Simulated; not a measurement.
# KGaH6: from a guess to a relaxed structure, part 2 of 4

Where does this trial cell of KGaH6 go when cell and atoms are let free?

DFT PBE, scalar-relativistic, plane waves, PAW. The steps go on from the part before.

**3. Coarse relaxation**

Input file input.yaml:

```yaml
crystal:
  lattice:
    - [4.53554884, 0.0, 0.0]
    - [0.0, 4.53554884, 0.0]
    - [0.0, 0.0, 4.53554884]
  atoms:
    - { symbol: K, position: [0.0, 0.0, 0.0] }
    - { symbol: Ga, position: [0.5, 0.5, 0.5] }
    - { symbol: H, position: [0.62159295, 0.0, 0.0] }
    - { symbol: H, position: [0.37840705, 0.0, 0.0] }
    - { symbol: H, position: [0.0, 0.62159295, 0.0] }
    - { symbol: H, position: [0.0, 0.37840705, 0.0] }
    - { symbol: H, position: [0.0, 0.0, 0.62159295] }
    - { symbol: H, position: [0.0, 0.0, 0.37840705] }
basis:
  ecutwfc: 420
kpoints:
  mp_grid: { grid: [4, 4, 4] }
hamiltonian:
  xc: pbe
scf:
  occupations: { method: gaussian, width: 0.1 }
  lower_state_search: "off"
output:
  forces: true
  stress: true
  eigenvalues: true
relax:
  adjacent_minimum: "off"
  f_tol: 0.04
  max_steps: 70
  cell: { stress_tol: 0.4 }
```

Command:

```bash
> dft run input.yaml --threads 1 --pin off --max-ram 2048MiB --backend cpu --events-out ev --progress --plain --runs-dir out
```

The log of the run:

```text
Warning: RAYON_NUM_THREADS=1 ignored (pool sized by the plan → 1); use --threads N
Engine: dft, aarch64-unknown-linux-gnu
Pseudopotentials: kind: paw
Pseudopotential: K, paw, valence charge 9, recommended cutoff 420 eV (normal), K.paw
Pseudopotential: Ga, paw, valence charge 13, recommended cutoff 420 eV (normal), Ga.paw
Pseudopotential: H, paw, valence charge 1, recommended cutoff 420 eV (normal), H.paw
Functional definition: PBE
  parameter kappa = 0.804
  parameter beta = 0.06672455060314922
  exchange = pbe_x(kappa = kappa, mu = beta*pi^2/3)
  correlation = pbe_c(beta = beta)
Crystal: 8 atoms, lattice volume = 93.302 Å³
Basis set: ecut = 420 eV, 1839 PW (Γ), exchange–correlation on 64×64×64 points (8 copies of the dense FFT grid, shifted against one another)
Bands: 22, of which v1, the nominal top of the filled ones, is band 14 counted from 1 (13 counted from 0)
Symmetry: 48 space group operations
Space group: Pm-3m (ITA 221), of the structure as read, at distance tolerance 4.5e-5 Å
k-points: 10 of 64
Non-local potential: K, projectors of the file, l = 0: 3, l = 1: 2, l = 2: 2
Non-local potential: Ga, projectors of the file, l = 0: 2, l = 1: 2, l = 2: 3, l = 3: 1
Non-local potential: H, projectors of the file, l = 0: 2, l = 1: 1
PAW form: soft (Blöchl's): semilocal exchange-correlation on the pseudo side does not see the compensation charge
PAW one-centre angular grid: K, 110 points (default); XC on 64 Gauss nodes
PAW one-centre angular grid: Ga, 590 points (default); XC on 64 Gauss nodes
PAW one-centre angular grid: H, 110 points (default); XC on 64 Gauss nodes
Initial density: superposition of atomic densities (neutral atoms: chi_scale 0, normalization atom), corrected by the library's trained network
Initial wavefunctions: pseudopotential atomic-orbital guess
Functional: x = pbe(κ = 0.804, μ = 0.2195149727645171), c = pbe(β = 0.06672455060314922)
SCF iter   1: F=—  HF=-5406.200290 eV  |F-HF|=—  |Δ(HF+E_count)|=         —  Δρ=3.03e-2  dr2=2.28e0  ethr=1.77e-3  ⟨swp⟩=6.2  Hψ=1147  notcnv=0
preconditioner: auto → Resta (q_TF=auto, 2.232 Å⁻¹)  ε∞=2.8  [insulator: Δε(μ)=0.388 eV  Ē_g=14.794 eV  σ=0.100 eV  W_gap=0.82  n_scr=18 (ndim 8)  ℏωp=19.6 eV  f_vac=0.000  D(μ)=2.15/eV (n_scr^D=18)  ε∞_Penn≈2.8]
SCF iter   2: F=—  HF=-5405.590879 eV  |F-HF|=—  |Δ(HF+E_count)|=   6.09e-1  Δρ=5.95e-3  dr2=2.78e-2  ethr=1.77e-3  ⟨swp⟩=3.0  Hψ=443  notcnv=0  defer=23
preconditioner: auto → Kerker (q_TF=auto, 2.232 Å⁻¹)  [metal: Δε(μ)=0.014 eV  Ē_g=14.505 eV  σ=0.100 eV  W_gap=0.08  n_scr=18 (ndim 8)  ℏωp=19.6 eV  f_vac=0.000  D(μ)=6.45/eV (n_scr^D=80)]
SCF iter   3: F=—  HF=-5405.590024 eV  |F-HF|=—  |Δ(HF+E_count)|=   8.55e-4  Δρ=3.41e-3  dr2=1.01e-2  ethr=9.93e-5  ⟨swp⟩=2.2  Hψ=302  notcnv=0  defer=21
SCF iter   4: F=—  HF=-5405.591601 eV  |F-HF|=—  |Δ(HF+E_count)|=   1.58e-3  Δρ=1.69e-3  dr2=3.17e-3  ethr=3.59e-5  ⟨swp⟩=2.3  Hψ=287  notcnv=0  defer=21
SCF iter   5: F=—  HF=-5405.591695 eV  |F-HF|=—  |Δ(HF+E_count)|=   9.40e-5  Δρ=6.48e-4  dr2=7.94e-4  ethr=1.13e-5  ⟨swp⟩=2.1  Hψ=296  notcnv=0  defer=21
SCF iter   6: F=—  HF=-5405.591939 eV  |F-HF|=—  |Δ(HF+E_count)|=   2.44e-4  Δρ=6.68e-4  dr2=1.10e-3  ethr=2.83e-6  ⟨swp⟩=2.0  Hψ=245  notcnv=0  defer=21
SCF iter   7: F=—  HF=-5405.591820 eV  |F-HF|=—  |Δ(HF+E_count)|=   1.18e-4  Δρ=2.62e-4  dr2=1.68e-4  ethr=2.83e-6  ⟨swp⟩=1.0  Hψ=199  notcnv=0  defer=21
SCF iter   8: F=—  HF=-5405.591801 eV  |F-HF|=—  |Δ(HF+E_count)|=   1.97e-5  Δρ=2.22e-5  dr2=5.88e-7  ethr=6.00e-7  ⟨swp⟩=1.1  Hψ=200  notcnv=0  defer=21
SCF iter   9: F=—  HF=-5405.591650 eV  |F-HF|=—  |Δ(HF+E_count)|=   1.51e-4  Δρ=8.75e-6  dr2=1.12e-7  ethr=3.57e-10  ⟨swp⟩=9.1  Hψ=1218  notcnv=0
SCF iter  10: F=-5405.591650 eV  HF=-5405.591650 eV  |F-HF|=1.66e-9  |Δ(HF+E_count)|=   4.31e-8  Δρ=1.40e-6  dr2=2.51e-9  ethr=3.57e-10  ⟨swp⟩=3.9  Hψ=579  notcnv=0
SCF 1 converged in 10 iterations: F = -5405.591650 eV  dr2 = 2.51e-9
relax step   1: F+E_penalty+E_count = -5405.59165006 eV  Δ(F+E_penalty+E_count) = +0.000e0 eV  max|allowed force component| = 5.775e0 eV/Å  Δτ_max = 0.0000 Å  P = +8.217 GPa  Ω = 93.302 Å³  (10 SCF iters, dr2 threshold 1.00e-7 eV, accepted)
Crystal: 8 atoms, lattice volume = 93.773 Å³
Initial density: handed on by an earlier stage of this run
Initial wavefunctions: those handed on with the density
SCF iter   1: F=—  HF=-5411.230096 eV  |F-HF|=—  |Δ(HF+E_count)|=         —  Δρ=4.21e-2  dr2=9.31e-1  ethr=3.10e-3  ⟨swp⟩=6.0  Hψ=948  notcnv=0  defer=1
preconditioner: auto → Resta (q_TF=auto, 2.231 Å⁻¹)  ε∞=2.5  [insulator: Δε(μ)=0.282 eV  Ē_g=15.746 eV  σ=0.100 eV  W_gap=0.70  n_scr=18 (ndim 8)  ℏωp=19.6 eV  f_vac=0.000  D(μ)=1.97/eV (n_scr^D=6)  ε∞_Penn≈2.5]
SCF iter   2: F=—  HF=-5411.081278 eV  |F-HF|=—  |Δ(HF+E_count)|=   1.49e-1  Δρ=2.15e-2  dr2=2.53e-1  ethr=3.10e-3  ⟨swp⟩=2.0  Hψ=334  notcnv=0  defer=16
SCF iter   3: F=—  HF=-5411.029408 eV  |F-HF|=—  |Δ(HF+E_count)|=   5.19e-2  Δρ=2.01e-3  dr2=2.61e-3  ethr=9.02e-4  ⟨swp⟩=2.4  Hψ=321  notcnv=0  defer=18
SCF iter   4: F=—  HF=-5411.027828 eV  |F-HF|=—  |Δ(HF+E_count)|=   1.58e-3  Δρ=8.03e-4  dr2=7.34e-4  ethr=9.33e-6  ⟨swp⟩=2.0  Hψ=304  notcnv=0  defer=18
SCF iter   5: F=—  HF=-5411.027713 eV  |F-HF|=—  |Δ(HF+E_count)|=   1.15e-4  Δρ=3.09e-4  dr2=1.12e-4  ethr=2.62e-6  ⟨swp⟩=2.6  Hψ=308  notcnv=0  defer=18
SCF iter   6: F=—  HF=-5411.027715 eV  |F-HF|=—  |Δ(HF+E_count)|=   2.34e-6  Δρ=8.01e-5  dr2=7.16e-6  ethr=3.99e-7  ⟨swp⟩=2.9  Hψ=385  notcnv=0  defer=18
SCF iter   7: F=-5411.027715 eV  HF=-5411.027716 eV  |F-HF|=9.27e-8  |Δ(HF+E_count)|=   6.80e-7  Δρ=1.86e-5  dr2=2.45e-7  ethr=2.86e-9  ⟨swp⟩=9.8  Hψ=1105  notcnv=0
SCF 2 converged in 7 iterations: F = -5411.027715 eV  dr2 = 2.45e-7
relax step   2: F+E_penalty+E_count = -5411.02771545 eV  Δ(F+E_penalty+E_count) = -5.436e0 eV  max|allowed force component| = 3.214e-1 eV/Å  Δτ_max = 0.1950 Å  P = +10.667 GPa  Ω = 93.773 Å³  energy of the carried Pulay correction = -3.677e-4 eV  (7 SCF iters, dr2 threshold 8.00e-7 eV, accepted)
Crystal: 8 atoms, lattice volume = 108.132 Å³
Basis set: ecut = 420 eV, 2103 PW (Γ), exchange–correlation on 64×64×64 points (8 copies of the dense FFT grid, shifted against one another)
iter 1 solved again at ethr=5.83e-4 eV; its pass at ethr=3.10e-3 eV (dr2=1.63e-1 eV) is discarded
SCF iter   1: F=—  HF=-5411.842704 eV  |F-HF|=—  |Δ(HF+E_count)|=         —  Δρ=1.01e-2  dr2=1.63e-1  ethr=5.83e-4  ⟨swp⟩=1.3  Hψ=1386  notcnv=0
preconditioner: auto → Resta (q_TF=auto, 2.178 Å⁻¹)  ε∞=2.4  [insulator: Δε(μ)=0.226 eV  Ē_g=15.354 eV  σ=0.100 eV  W_gap=0.76  n_scr=18 (ndim 8)  ℏωp=18.2 eV  f_vac=0.000  D(μ)=2.27/eV (n_scr^D=18)  ε∞_Penn≈2.4]
SCF iter   2: F=—  HF=-5411.783354 eV  |F-HF|=—  |Δ(HF+E_count)|=   5.94e-2  Δρ=4.36e-3  dr2=3.17e-2  ethr=5.81e-4  ⟨swp⟩=3.0  Hψ=383  notcnv=0
SCF iter   3: F=—  HF=-5411.772032 eV  |F-HF|=—  |Δ(HF+E_count)|=   1.13e-2  Δρ=1.64e-3  dr2=1.72e-3  ethr=1.13e-4  ⟨swp⟩=2.0  Hψ=361  notcnv=0  defer=1
SCF iter   4: F=—  HF=-5411.770815 eV  |F-HF|=—  |Δ(HF+E_count)|=   1.22e-3  Δρ=6.56e-4  dr2=2.88e-4  ethr=6.15e-6  ⟨swp⟩=2.1  Hψ=317  notcnv=0  defer=3
SCF iter   5: F=—  HF=-5411.771262 eV  |F-HF|=—  |Δ(HF+E_count)|=   4.46e-4  Δρ=6.35e-5  dr2=3.97e-6  ethr=1.03e-6  ⟨swp⟩=2.0  Hψ=261  notcnv=0  defer=3
SCF iter   6: F=-5411.771267 eV  HF=-5411.771267 eV  |F-HF|=1.37e-7  |Δ(HF+E_count)|=   5.07e-6  Δρ=1.05e-5  dr2=8.54e-8  ethr=2.86e-9  ⟨swp⟩=9.5  Hψ=1267  notcnv=0
SCF 3 converged in 6 iterations: F = -5411.771267 eV  dr2 = 8.54e-8
relax step   3: F+E_penalty+E_count = -5411.77126672 eV  Δ(F+E_penalty+E_count) = -7.436e-1 eV  max|allowed force component| = 6.152e-2 eV/Å  Δτ_max = 0.0162 Å  P = +6.296 GPa  Ω = 108.132 Å³  energy of the carried Pulay correction = -1.074e-2 eV  (6 SCF iters, dr2 threshold 8.00e-7 eV, accepted)
[... from here on, the SCF cycles and remarks between the steps are left out ...]
relax step   4: F+E_penalty+E_count = -5412.18253585 eV  Δ(F+E_penalty+E_count) = -4.113e-1 eV  max|allowed force component| = 9.155e-1 eV/Å  Δτ_max = 0.0005 Å  P = +2.531 GPa  Ω = 123.892 Å³  energy of the carried Pulay correction = -2.057e-2 eV  (6 SCF iters, dr2 threshold 8.00e-7 eV, accepted)
relax step   5: F+E_penalty+E_count = -5412.15554349 eV  Δ(F+E_penalty+E_count) = +2.699e-2 eV  max|allowed force component| = 3.088e0 eV/Å  Δτ_max = 0.0492 Å  P = +3.056 GPa  Ω = 140.772 Å³  energy of the carried Pulay correction = -2.965e-2 eV  (7 SCF iters, dr2 threshold 8.00e-7 eV, rejected (line search))
relax step   6: F+E_penalty+E_count = -5412.33903092 eV  Δ(F+E_penalty+E_count) = -1.565e-1 eV  max|allowed force component| = 3.908e-1 eV/Å  Δτ_max = 0.0119 Å  P = +1.826 GPa  Ω = 131.967 Å³  energy of the carried Pulay correction = -2.508e-2 eV  (9 SCF iters, accepted)
relax step   7: F+E_penalty+E_count = -5412.42574006 eV  Δ(F+E_penalty+E_count) = -8.671e-2 eV  max|allowed force component| = 2.145e-1 eV/Å  Δτ_max = 0.0079 Å  P = +0.859 GPa  Ω = 140.982 Å³  energy of the carried Pulay correction = -2.976e-2 eV  (7 SCF iters, dr2 threshold 8.00e-7 eV, accepted)
relax step   8: F+E_penalty+E_count = -5412.44906845 eV  Δ(F+E_penalty+E_count) = -2.333e-2 eV  max|allowed force component| = 1.837e-3 eV/Å  Δτ_max = 0.0083 Å  P = -0.157 GPa  Ω = 150.881 Å³  energy of the carried Pulay correction = -3.451e-2 eV  (7 SCF iters, dr2 threshold 8.00e-7 eV, accepted)
relax step   9: F+E_penalty+E_count = -5412.66104756 eV  Δ(F+E_penalty+E_count) = -2.120e-1 eV  max|allowed force component| = 2.626e-3 eV/Å  Δτ_max = 0.0000 Å  P = +1.399 GPa  Ω = 150.881 Å³  stress off target by 1.40e0 GPa  SCF on the basis re-selected at this cell (its energy is not comparable with the rows above)  (8 SCF iters)
relax step  10: F+E_penalty+E_count = -5412.74368271 eV  Δ(F+E_penalty+E_count) = -8.264e-2 eV  max|allowed force component| = 5.861e-2 eV/Å  Δτ_max = 0.0076 Å  P = +0.937 GPa  Ω = 163.863 Å³  energy of the carried Pulay correction = -8.808e-3 eV  (7 SCF iters, dr2 threshold 8.00e-7 eV, accepted)
relax step  11: F+E_penalty+E_count = -5412.80560025 eV  Δ(F+E_penalty+E_count) = -6.192e-2 eV  max|allowed force component| = 4.203e-2 eV/Å  Δτ_max = 0.0097 Å  P = +0.427 GPa  Ω = 184.539 Å³  energy of the carried Pulay correction = -2.910e-2 eV  (8 SCF iters, dr2 threshold 8.00e-7 eV, accepted)
relax step  12: F+E_penalty+E_count = -5412.80737129 eV  Δ(F+E_penalty+E_count) = -1.771e-3 eV  max|allowed force component| = 6.758e-2 eV/Å  Δτ_max = 0.0095 Å  P = -0.013 GPa  Ω = 207.481 Å³  energy of the carried Pulay correction = -5.229e-2 eV  (8 SCF iters, dr2 threshold 4.56e-7 eV, accepted)
relax step  13: F+E_penalty+E_count = -5412.81028826 eV  Δ(F+E_penalty+E_count) = -2.917e-3 eV  max|allowed force component| = 1.833e-2 eV/Å  Δτ_max = 0.0020 Å  P = -0.005 GPa  Ω = 204.898 Å³  energy of the carried Pulay correction = -4.989e-2 eV  (6 SCF iters, dr2 threshold 2.85e-7 eV, accepted)
Basis set: ecut = 420 eV, 3959 PW (Γ), exchange–correlation on 80×80×80 points (8 copies of the dense FFT grid, shifted against one another)
iter 1 solved again at ethr=1.74e-6 eV; its pass at ethr=3.10e-3 eV (dr2=4.88e-4 eV) is discarded
SCF iter   1: F=—  HF=-5412.754990 eV  |F-HF|=—  |Δ(HF+E_count)|=         —  Δρ=1.67e-3  dr2=5.06e-4  ethr=1.74e-6  ⟨swp⟩=2.8  Hψ=1761  notcnv=0
preconditioner: auto → Kerker (q_TF=auto, 1.958 Å⁻¹)  [metal: Δε(μ)=0.085 eV  Ē_g=1.983 eV  σ=0.100 eV  W_gap=0.39  n_scr=26 (ndim 8)  ℏωp=3.7 eV  f_vac=0.002  D(μ)=9.23/eV (n_scr^D=80)]
SCF iter   2: F=—  HF=-5412.839348 eV  |F-HF|=—  |Δ(HF+E_count)|=   8.44e-2  Δρ=8.68e-4  dr2=1.34e-4  ethr=1.74e-6  ⟨swp⟩=2.0  Hψ=358  notcnv=0
SCF iter   3: F=—  HF=-5412.867320 eV  |F-HF|=—  |Δ(HF+E_count)|=   2.80e-2  Δρ=3.19e-4  dr2=1.48e-5  ethr=4.79e-7  ⟨swp⟩=2.0  Hψ=333  notcnv=0
SCF iter   4: F=—  HF=-5412.871777 eV  |F-HF|=—  |Δ(HF+E_count)|=   4.46e-3  Δρ=5.07e-5  dr2=5.29e-6  ethr=5.28e-8  ⟨swp⟩=2.0  Hψ=363  notcnv=0
SCF iter   5: F=—  HF=-5412.871817 eV  |F-HF|=—  |Δ(HF+E_count)|=   3.94e-5  Δρ=1.42e-5  dr2=1.23e-6  ethr=1.89e-8  ⟨swp⟩=2.8  Hψ=334  notcnv=0
SCF iter   6: F=—  HF=-5412.871817 eV  |F-HF|=—  |Δ(HF+E_count)|=   4.74e-7  Δρ=6.99e-6  dr2=3.31e-7  ethr=4.39e-9  ⟨swp⟩=2.0  Hψ=246  notcnv=0
SCF iter   7: F=—  HF=-5412.871818 eV  |F-HF|=—  |Δ(HF+E_count)|=   1.84e-7  Δρ=2.18e-6  dr2=2.17e-8  ethr=1.18e-9  ⟨swp⟩=2.8  Hψ=345  notcnv=0
SCF iter   8: F=-5412.871818 eV  HF=-5412.871818 eV  |F-HF|=6.25e-10  |Δ(HF+E_count)|=   1.57e-8  Δρ=3.40e-7  dr2=4.50e-10  ethr=1.83e-11  ⟨swp⟩=4.5  Hψ=688  notcnv=0
SCF 14 converged in 8 iterations: F = -5412.871818 eV  dr2 = 4.50e-10
relax step  14: F+E_penalty+E_count = -5412.87181752 eV  Δ(F+E_penalty+E_count) = -6.153e-2 eV  max|allowed force component| = 1.865e-2 eV/Å  Δτ_max = 0.0000 Å  P = +0.181 GPa  Ω = 204.898 Å³  stress off target by 1.81e-1 GPa  SCF on the basis re-selected at this cell (its energy is not comparable with the rows above)  (8 SCF iters)
basis re-selected at this cell: Δ(F+E_penalty+E_count) = -6.153e-2 eV, ΔP = +0.185 GPa vs the last step (what re-selecting the basis moved, of the pressure what is left beyond the Pulay correction that the steps carried, after the strain that the cell walked since its last selection, with what the two solves' SCF thresholds leave and, on support functions, any second-order correction that the steps lacked; it is no measure of the basis error at this ecutwfc). The dense FFT grid was sized anew with the basis: this SCF ran on 40×40×40 points, the steps before it on 36×36×36, so part of this shift can come from that change (see relax.cell in the input reference). This SCF's stress stands 1.81e-1 GPa from its target on what of the cell is left free (relax.cell.stress_tol is 4.00e-1 GPa) and its largest allowed force component is 1.87e-2 eV/Å (relax.f_tol is 4.00e-2 eV/Å): within both
SCF converged after 8 iterations
Free energy (F): -5412.871818 eV
Harris-Foulkes:  -5412.871818 eV  (|F-HF|=6.25e-10)
Internal energy: -5412.825928 eV  (E = F + TS)
E sigma→0 (E₀):  -5412.848873 eV
Entropy (-TS):   -0.045889 eV (-5.736 meV/atom)
Fermi energy:    1.057955 eV
--- Per-component energies (eV) ---
  E_band       = -360.190806
  E_kinetic    = 446.449764
  E_local      = -3609.006278  (includes V_loc(G=0)·N_el)
  E_nonlocal   = 443.156111
  E_hartree    = 1539.816120
  E_xc         = -254.026784
  E_vxc        = -286.041582  (∫ρ·V_xc dr)
  E_paw        = -2768.184321  (= ΣΔE_a)
  E_vpaw       = -434.372669  (= ΣTr[D̂ρ^β])
  E_aug_tail   = -0.008230  (compensation charges beyond the density's cutoff)
  E_ewald      = -1211.022312
  E_smearing   = -0.045889  (= −TS)
  E_closure    = -0.000000  (closes the sum)
  Σ components = -5412.871818   (vs F -5412.871818, Δ=0.00e0)
--- Forces (eV/Å), atoms counted from 1 ---
  atom   1  K     -0.00000000     0.00000000     0.00000000
  atom   2  Ga    -0.00000000     0.00000000    -0.00000000
  atom   3  H     -0.01865365     0.00000000     0.00000000
  atom   4  H      0.01865365    -0.00000000    -0.00000000
  atom   5  H      0.00000000    -0.01865365    -0.00000000
  atom   6  H     -0.00000000     0.01865365     0.00000000
  atom   7  H      0.00000000    -0.00000000    -0.01865365
  atom   8  H     -0.00000000     0.00000000     0.01865365
  max |Σ_I F_I| component: 1.39e-17 eV/Å
--- Stress (GPa, compression-positive) ---
        0.180761      -0.000000      -0.000000
       -0.000000       0.180761       0.000000
       -0.000000       0.000000       0.180761
  P = ⅓ Tr σ = 0.1808 GPa (1.808 kbar)
--- Band table (eV; the first three rows and the last of 10) ---
  k-point 0: bands = ["-32.3241", "-15.8131", "-15.8131", "-15.8131", "-14.6209", "-14.6209", "-14.6209", "-14.6199", "-14.6199", "-8.1531", "-7.8071", "-7.8071", "-4.5774", "1.3641", "1.3641", "1.3641", "3.4956", "3.8242", "3.8242", "3.8242", "4.6981", "4.6981"]
  k-point 1: bands = ["-32.3240", "-15.8213", "-15.8130", "-15.8130", "-14.6209", "-14.6209", "-14.6209", "-14.6199", "-14.6198", "-8.0902", "-7.8053", "-7.8000", "-4.5890", "1.1226", "1.4931", "1.4931", "2.9495", "3.4711", "3.4711", "3.5841", "4.6100", "4.6100"]
  k-point 2: bands = ["-32.3240", "-15.8295", "-15.8129", "-15.8129", "-14.6209", "-14.6209", "-14.6209", "-14.6199", "-14.6197", "-8.0239", "-7.8033", "-7.7951", "-4.6005", "0.9256", "1.6653", "1.6653", "2.4273", "3.0905", "3.0905", "3.5356", "4.3736", "4.6057"]
  k-point 9: bands = ["-32.3238", "-15.8290", "-15.8290", "-15.8290", "-14.6210", "-14.6210", "-14.6210", "-14.6195", "-14.6195", "-7.7742", "-7.7742", "-7.7742", "-4.5156", "0.6599", "0.6599", "0.6599", "0.8449", "3.1515", "3.1515", "4.7199", "4.7199", "4.7199"]
--- Relaxed structure (12 steps of the walk, 11 accepted, 2 SCFs on fresh bases) ---
  F+E_penalty+E_count = -5412.87181752 eV   max|allowed force component| = 1.865e-2 eV/Å   (the final SCF, on the basis selected at the relaxed cell)
  cell:  # Å, volume = 204.8983 Å³
    - [5.895393602346156, 2.1852283249206214e-33, -1.9259299443872341e-34]
    - [3.0809863667632263e-33, 5.895393602346156, -2.5679065925163143e-34]
    - [-1.925929944387236e-34, -2.5679065925163143e-34, 5.895393602346156]
  atoms:
    - { symbol: K, position: [5.677328699326961e-19, 5.9761354729728164e-21, 1.6524014582777702e-18] }
    - { symbol: Ga, position: [0.5, 0.5, 0.5] }
    - { symbol: H, position: [0.563234267140835, 5.976135472974446e-21, 1.6524014582777715e-18] }
    - { symbol: H, position: [0.4367657328591652, 5.976135472973321e-21, 1.6524014582777702e-18] }
    - { symbol: H, position: [5.677328699326902e-19, 0.563234267140835, 1.6524014582777707e-18] }
    - { symbol: H, position: [5.677328699326892e-19, 0.4367657328591652, 1.6524014582777703e-18] }
    - { symbol: H, position: [5.677328699326895e-19, 5.9761354729762454e-21, 0.563234267140835] }
    - { symbol: H, position: [5.677328699326874e-19, 5.976135472974923e-21, 0.4367657328591652] }
```

Wall time 30 s (1 thread of Arm Neoverse V1, shared host); peak memory 0.4 GiB.

The steps of the relaxation:

| step | E - E(step 1) (eV/cell) | largest force component (eV/Å) | pressure (GPa) | volume (Å³) |
| --- | --- | --- | --- | --- |
| 1 | 0.0000 | 5.7751 | 8.22 | 93.30 |
| 2 | -5.4361 | 0.3214 | 10.67 | 93.77 |
| 3 | -6.1796 | 0.0615 | 6.30 | 108.13 |
| 4 | -6.5909 | 0.9155 | 2.53 | 123.89 |
| 5 | -6.5639 | 3.0878 | 3.06 | 140.77 |
| 6 | -6.7474 | 0.3908 | 1.83 | 131.97 |
| 7 | -6.8341 | 0.2145 | 0.86 | 140.98 |
| 8 | -6.8574 | 0.0018 | -0.16 | 150.88 |
| 9 | -7.0694 | 0.0026 | 1.40 | 150.88 |
| 10 | -7.1520 | 0.0586 | 0.94 | 163.86 |
| 11 | -7.2139 | 0.0420 | 0.43 | 184.54 |
| 12 | -7.2157 | 0.0676 | -0.01 | 207.48 |
| 13 | -7.2186 | 0.0183 | 0.00 | 204.90 |
| 14 | -7.2802 | 0.0187 | 0.18 | 204.90 |

Step 1 is the start. Steps 9, 14 each repeat the geometry before them on a plane-wave basis chosen anew, so the energy can jump there without any move. Step 5 was tried and not accepted.

|  | before | after | change |
| --- | --- | --- | --- |
| a (Å) | 4.536 | 5.895 | +30.0 % |
| b (Å) | 4.536 | 5.895 | +30.0 % |
| c (Å) | 4.536 | 5.895 | +30.0 % |
| volume (Å³/atom) | 11.66 | 25.61 | +119.6 % |
| shortest distance (Å) | 1.103 | 0.746 | -32.4 % |
| space group (0.01 Å) | Pm-3m | Pm-3m | same |

The run keeps the 48 symmetry operations of the start, so it could not have lowered the symmetry.

(Continued in part 3 of 4.)
